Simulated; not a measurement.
H2: the interaction energy of a dimer with the counterpoise correction, run with the Python package of the program (0.2.0).

`run_dimer.py`
```python
"""Interaction energy of two H2 molecules, with the counterpoise correction."""

import dft as az

FIRST = [
    ("H", (0.0, 0.0, -0.32)),
    ("H", (0.0, 0.0, 0.32)),
]
SECOND = [
    ("H", (-2.1166, -1.7183, -0.4812)),
    ("H", (-1.7141, -1.3741, -0.122)),
]

def energy(atoms, ghosts=()):
    molecule = az.Crystal.molecule()
    for symbol, xyz in atoms:
        molecule = molecule.atom(symbol, xyz)
    calc = (
        molecule.calculation()
        .basis(gaussian="def2-SVP")
        .functional("pbe", dispersion="d3bj")
    )
    deck = calc.input()
    if ghosts:
        deck = deck.set(az.key.basis.gaussian.ghost_atoms, [{"symbol": s, "position_ang": list(xyz)} for s, xyz in ghosts])
    return az.Session.from_dict(deck).plan().execute().report["free_energy_ev"]

# monomers in their own basis and in the basis of the dimer
both = energy(FIRST + SECOND)
alone = energy(FIRST) + energy(SECOND)
ghosted = energy(FIRST, SECOND) + energy(SECOND, FIRST)
print(f"dimer {both:.6f} eV")
print(f"interaction, uncorrected   {23.060548 * (both - alone):8.3f} kcal/mol")
print(f"interaction, counterpoise  {23.060548 * (both - ghosted):8.3f} kcal/mol")
print(f"basis-set superposition    {23.060548 * (alone - ghosted):8.3f} kcal/mol")
```

How large is the interaction at this pose, and how much of it is basis-set superposition?

Uncorrected it is 0.452 kcal/mol, with the counterpoise correction 0.586 kcal/mol; the difference, 0.134 kcal/mol, is the superposition error. In this basis both values are repulsive.

What the script printed:

```console
$ python run_dimer.py
dimer -62.402834 eV
interaction, uncorrected      0.452 kcal/mol
interaction, counterpoise     0.586 kcal/mol
basis-set superposition       0.133 kcal/mol
```

Notes:
- Total energies depend on the basis set; only differences at equal settings carry meaning.
- The dimer is a generated trial pose of unrelaxed monomers, not a minimum, so the figure is no binding energy, and the basis set is small.
- Hardware and time: 0.8 s on 1 thread of Arm Neoverse V2, with other jobs on the host, peak memory 0.13 GiB.
